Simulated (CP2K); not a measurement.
# CH4BFO (SMILES OCBF): PBE0/TZV2P-MOLOPT-PBE0-GTH (core potential)

Aim: the energy change on altering one bond length of CH4BFO at PBE0/TZV2P-MOLOPT-PBE0-GTH (core potential), from 2 runs. 

The results are computed with CP2K 2026.2.

5 further runs of the same task are left out: 3 that didn't finish, 2 set aside as unsound or not needed. Runs told in other sessions of the task aren't counted.

## Step 1: The structure to begin with

The species is CH4BFO (8 atoms), meant as a singlet with charge 0. SMILES: `OCBF`. The shape is that of a PBE0-D4/def2-TZVP optimisation. This is one conformer, not always the lowest.

Bond lengths: O1–C2 1.408 Å, C2–B3 1.560 Å, B3–F4 1.317 Å, O1–H5 0.959 Å, C2–H6 1.105 Å, C2–H7 1.105 Å, B3–H8 1.201 Å. Angles: O1–C2–B3 113.4°, C2–B3–F4 121.5°, O1–C2–H6 112.5°, O1–C2–H7 112.5°, B3–C2–H6 106.7°, B3–C2–H7 106.6°, C2–O1–H5 108.9°, C2–B3–H8 120.7°, F4–B3–H8 117.8°, H6–C2–H7 104.5°.

## Step 2: The energy at PBE0/TZV2P-MOLOPT-PBE0-GTH (core potential)

Contents of molecule.xyz:

```xyz
8

O     -1.240500     0.762600    -0.169300
C      0.117900     0.425000    -0.013600
B      0.368600    -1.112000     0.076000
F     -0.622900    -1.976700     0.007200
H     -1.319100     1.717500    -0.217300
H      0.563100     0.872000     0.893700
H      0.744200     0.799800    -0.843400
H      1.481000    -1.545400     0.210800
```

Contents of run.inp:

```
&GLOBAL
 PROJECT_NAME run
 RUN_TYPE ENERGY
 PRINT_LEVEL MEDIUM
&END GLOBAL

&FORCE_EVAL
 METHOD QUICKSTEP
 &DFT
  BASIS_SET_FILE_NAME BASIS_MOLOPT_UZH
  BASIS_SET_FILE_NAME BASIS_ADMM_UZH
  POTENTIAL_FILE_NAME POTENTIAL_UZH
  &QS
   METHOD GPW
   EPS_DEFAULT 1.0E-10
  &END QS
  &MGRID
   CUTOFF 400
   REL_CUTOFF 50
   NGRIDS 4
  &END MGRID
  &POISSON
   PERIODIC NONE
   POISSON_SOLVER MULTIPOLE
  &END POISSON
  &SCF
   SCF_GUESS ATOMIC
   EPS_SCF 1.0E-06
   MAX_SCF 40
   &OT
    MINIMIZER DIIS
    PRECONDITIONER FULL_ALL
   &END OT
   &OUTER_SCF
    EPS_SCF 1.0E-06
    MAX_SCF 5
   &END OUTER_SCF
  &END SCF
  &XC
   &XC_FUNCTIONAL
    &PBE
     SCALE_X 0.75
     SCALE_C 1.0
    &END PBE
   &END XC_FUNCTIONAL
   &HF
    FRACTION 0.25
    &SCREENING
     EPS_SCHWARZ 1.0E-09
    &END SCREENING
    &MEMORY
     MAX_MEMORY 1050
    &END MEMORY
   &END HF
  &END XC
  &AUXILIARY_DENSITY_MATRIX_METHOD
   ADMM_TYPE ADMMS
   EXCH_CORRECTION_FUNC PBEX
  &END AUXILIARY_DENSITY_MATRIX_METHOD
  &PRINT
   &MOMENTS
    PERIODIC F
    REFERENCE COM
    MAX_MOMENT 1
   &END MOMENTS
   &MO_CUBES
    NLUMO 5
    NHOMO -1
    WRITE_CUBE F
   &END MO_CUBES
   &HIRSHFELD OFF
   &END HIRSHFELD
  &END PRINT
 &END DFT
 &SUBSYS
  &CELL
   ABC 9.8 10.7 8.7
   PERIODIC NONE
  &END CELL
  &TOPOLOGY
   COORD_FILE_NAME molecule.xyz
   COORD_FILE_FORMAT XYZ
   &CENTER_COORDINATES
   &END CENTER_COORDINATES
  &END TOPOLOGY
  &KIND O
   BASIS_SET ORB TZV2P-MOLOPT-PBE0-GTH-q6
   BASIS_SET AUX_FIT admm-tzp-q6
   POTENTIAL GTH-PBE0-q6
  &END KIND
  &KIND C
   BASIS_SET ORB TZV2P-MOLOPT-PBE0-GTH-q4
   BASIS_SET AUX_FIT admm-tzp-q4
   POTENTIAL GTH-PBE0-q4
  &END KIND
  &KIND B
   BASIS_SET ORB TZV2P-MOLOPT-PBE0-GTH-q3
   BASIS_SET AUX_FIT admm-tzp-q3
   POTENTIAL GTH-PBE0-q3
  &END KIND
  &KIND F
   BASIS_SET ORB TZV2P-MOLOPT-PBE0-GTH-q7
   BASIS_SET AUX_FIT admm-tzp-q7
   POTENTIAL GTH-PBE0-q7
  &END KIND
  &KIND H
   BASIS_SET ORB TZV2P-MOLOPT-PBE0-GTH-q1
   BASIS_SET AUX_FIT admm-tzp-q1
   POTENTIAL GTH-PBE0-q1
  &END KIND
 &END SUBSYS
&END FORCE_EVAL
```

On the command line:

```console
OMP_NUM_THREADS=1 cp2k.psmp -i run.inp > run.out 2>&1
```

The log of the run:

```text
CP2K| version string:                                       CP2K version 2026.2
[...]
 GLOBAL| Method name                                                        CP2K
[...]
 GLOBAL| Run type                                                         ENERGY
[...]
 DFT| Spin restricted Kohn-Sham (RKS) calculation                            RKS
 DFT| Multiplicity                                                             1
[...]
 DFT| Charge                                                                   0
[...]
 FUNCTIONAL| PBE:
 QS| Method:                                                                 GPW
[...]
 QS| Density cutoff [a.u.]:                                                200.0
[...]
 QS| Relative density cutoff [a.u.]:                                        25.0
[...]
                             - Atoms:                                          8
[...]
                             - Spherical basis functions:                    172
[...]
 Number of electrons:                                                         24
[...]
     1 OT DIIS     0.15E+00    4.1     0.10922283       -49.3998218159 -4.94E+01
[...]
    18 OT DIIS     0.15E+00    2.2     0.00000072       -51.1322543115 -7.31E-11
  *** SCF run converged in    18 steps ***
[...]
  Overlap energy of the core charge distribution:               0.00000147179728
  Self energy of the core charge distribution:               -131.98517284169247
  Core Hamiltonian energy:                                     38.25256456798490
  Hartree energy:                                              55.00030601726755
  Exchange-correlation energy:                                 -9.53113386194101
  Hartree-Fock Exchange energy:                                -2.86881966493225
  Total energy:                                               -51.13225431151599
[...]
                     Mulliken Population Analysis
 #  Atom  Element  Kind  Atomic population                           Net charge
       1     O        1          6.258180                             -0.258180
       2     C        2          4.041056                             -0.041056
       3     B        3          2.617448                              0.382552
       4     F        4          7.291948                             -0.291948
       5     H        5          0.877389                              0.122611
       6     H        5          0.939367                              0.060633
       7     H        5          0.939311                              0.060689
       8     H        5          1.035301                             -0.035301
 # Total charge                             24.000000                 -0.000000
[...]
  Dipole moment [Debye]
    X=  0.1641480E+01 Y=  0.2189978E+01 Z=  0.8176405E-01  Total=      2.7380916
[...]
 WARNING : did not converge in ot_eigensolver
 number of iterations          299  exceeded maximum
 current gradient / target gradient   1.5584085101950675E-003  /    1.0000000000000001E-005
[...]
 HOMO - LUMO gap [eV] :    7.700378
 ENERGY| Total FORCE_EVAL ( QS ) energy [hartree]            -51.132254311515993
[...]
```

Wall time 43 s (1 thread of Arm Neoverse V2, shared host); peak memory 0.88 GiB.

## Step 3: The distorted shape

Contents of mol.inp:

```
&GLOBAL
    PROJECT_NAME mol
    RUN_TYPE ENERGY
    PRINT_LEVEL MEDIUM
&END

&FORCE_EVAL
    METHOD QUICKSTEP
    &DFT
        BASIS_SET_FILE_NAME BASIS_MOLOPT_UZH
        BASIS_SET_FILE_NAME BASIS_ADMM_UZH
        POTENTIAL_FILE_NAME POTENTIAL_UZH
        &QS
            METHOD GPW
            EPS_DEFAULT 1.0E-10
        &END
        &MGRID
            CUTOFF 400
            REL_CUTOFF 50
            NGRIDS 4
        &END
        &POISSON
            PERIODIC NONE
            POISSON_SOLVER MULTIPOLE
        &END
        &SCF
            SCF_GUESS ATOMIC
            EPS_SCF 1.0E-06
            MAX_SCF 40
            &OT
                MINIMIZER DIIS
                PRECONDITIONER FULL_ALL
            &END
            &OUTER_SCF
                EPS_SCF 1.0E-06
                MAX_SCF 10
            &END
        &END
        &XC
            &XC_FUNCTIONAL
                &PBE
                    SCALE_X 0.75
                    SCALE_C 1.0
                &END
            &END
            &HF
                FRACTION 0.25
                &SCREENING
                    EPS_SCHWARZ 1.0E-09
                &END
                &MEMORY
                    MAX_MEMORY 1050
                &END
            &END
        &END
        &AUXILIARY_DENSITY_MATRIX_METHOD
            ADMM_TYPE ADMMS
            EXCH_CORRECTION_FUNC PBEX
        &END
        &PRINT
            &MOMENTS
                PERIODIC F
                REFERENCE COM
                MAX_MOMENT 1
            &END
            &MO_CUBES
                NLUMO 1
                NHOMO -1
                WRITE_CUBE F
            &END
            &HIRSHFELD OFF
            &END
        &END
    &END
    &SUBSYS
        &CELL
            ABC 9.8 11 8.7
            PERIODIC NONE
        &END
        &COORD
            UNIT bohr
            O     -2.2996493     0.8998120    -0.2927224
            C      0.2673547     0.2618405     0.0015080
            B      0.7411090    -2.6426686     0.1708275
            F     -1.1325544    -4.2767148     0.0408143
            H     -2.4927377     3.2456046    -0.4106375
            H      1.1086607     1.1065480     1.7160565
            H      1.4508901     0.9701098    -1.5665867
            H      2.8432404    -3.4616759     0.4255625
        &END
        &TOPOLOGY
            &CENTER_COORDINATES
            &END
        &END
        &KIND O
            BASIS_SET ORB TZV2P-MOLOPT-PBE0-GTH-q6
            BASIS_SET AUX_FIT admm-tzp-q6
            POTENTIAL GTH-PBE0-q6
        &END
        &KIND C
            BASIS_SET ORB TZV2P-MOLOPT-PBE0-GTH-q4
            BASIS_SET AUX_FIT admm-tzp-q4
            POTENTIAL GTH-PBE0-q4
        &END
        &KIND B
            BASIS_SET ORB TZV2P-MOLOPT-PBE0-GTH-q3
            BASIS_SET AUX_FIT admm-tzp-q3
            POTENTIAL GTH-PBE0-q3
        &END
        &KIND F
            BASIS_SET ORB TZV2P-MOLOPT-PBE0-GTH-q7
            BASIS_SET AUX_FIT admm-tzp-q7
            POTENTIAL GTH-PBE0-q7
        &END
        &KIND H
            BASIS_SET ORB TZV2P-MOLOPT-PBE0-GTH-q1
            BASIS_SET AUX_FIT admm-tzp-q1
            POTENTIAL GTH-PBE0-q1
        &END
    &END
&END
```

On the command line:

```console
OMP_NUM_THREADS=1 cp2k.psmp -i mol.inp > mol.out 2>&1
```

The log of the run:

```text
CP2K| version string:                                       CP2K version 2026.2
[...]
 GLOBAL| Method name                                                        CP2K
[...]
 GLOBAL| Run type                                                         ENERGY
[...]
 DFT| Spin restricted Kohn-Sham (RKS) calculation                            RKS
 DFT| Multiplicity                                                             1
[...]
 DFT| Charge                                                                   0
[...]
 FUNCTIONAL| PBE:
 QS| Method:                                                                 GPW
[...]
 QS| Density cutoff [a.u.]:                                                200.0
[...]
 QS| Relative density cutoff [a.u.]:                                        25.0
[...]
                             - Atoms:                                          8
[...]
                             - Spherical basis functions:                    172
[...]
 Number of electrons:                                                         24
[...]
     1 OT DIIS     0.15E+00    4.1     0.11980935       -49.3587970091 -4.94E+01
[...]
    22 OT DIIS     0.15E+00    2.1     0.00000072       -51.0888454402 -1.48E-10
  *** SCF run converged in    22 steps ***
[...]
  Overlap energy of the core charge distribution:               0.00000143273284
  Self energy of the core charge distribution:               -131.98517284169247
  Core Hamiltonian energy:                                     37.93062098950303
  Hartree energy:                                              55.25489988052217
  Exchange-correlation energy:                                 -9.45168221004277
  Hartree-Fock Exchange energy:                                -2.83751269119061
  Total energy:                                               -51.08884544016782
[...]
                     Mulliken Population Analysis
 #  Atom  Element  Kind  Atomic population                           Net charge
       1     O        1          6.377039                             -0.377039
       2     C        2          4.032089                             -0.032089
       3     B        3          2.617988                              0.382012
       4     F        4          7.292006                             -0.292006
       5     H        5          0.767955                              0.232045
       6     H        5          0.939463                              0.060537
       7     H        5          0.939409                              0.060591
       8     H        5          1.034052                             -0.034052
 # Total charge                             24.000000                 -0.000000
[...]
  Dipole moment [Debye]
    X=  0.1643979E+01 Y=  0.2318769E+01 Z=  0.7682139E-01  Total=      2.8434592
[...]
 WARNING : did not converge in ot_eigensolver
 number of iterations          299  exceeded maximum
 current gradient / target gradient   5.2095558380569772E-004  /    1.0000000000000001E-005
[...]
 HOMO - LUMO gap [eV] :    7.526901
 ENERGY| Total FORCE_EVAL ( QS ) energy [hartree]            -51.088845440167823
[...]
```

It took 51 s on 1 thread of Arm Neoverse V2, shared host; peak memory 0.88 GiB.

## Step 4: Summary of results

Level: PBE0/TZV2P-MOLOPT-PBE0-GTH (core potential).

```
                                                         quantity         value
                                        first shape: total energy  -51.13225 Eh
                                       first shape: dipole moment        2.74 D
                                         first shape: HOMO energy      -8.15 eV
                                         first shape: LUMO energy      -0.45 eV
                                       first shape: HOMO–LUMO gap       7.70 eV
                                    distorted shape: total energy  -51.08885 Eh
                                   distorted shape: dipole moment        2.84 D
                                     distorted shape: HOMO energy      -7.93 eV
                                     distorted shape: LUMO energy      -0.41 eV
                                   distorted shape: HOMO–LUMO gap       7.53 eV
energy change with the O1–H5 bond stretched from 0.959 to 1.247 Å      1.181 eV
```

With the O1–H5 bond stretched from 0.959 to 1.247 Å the energy rises by 1.18 eV (27 kcal/mol).
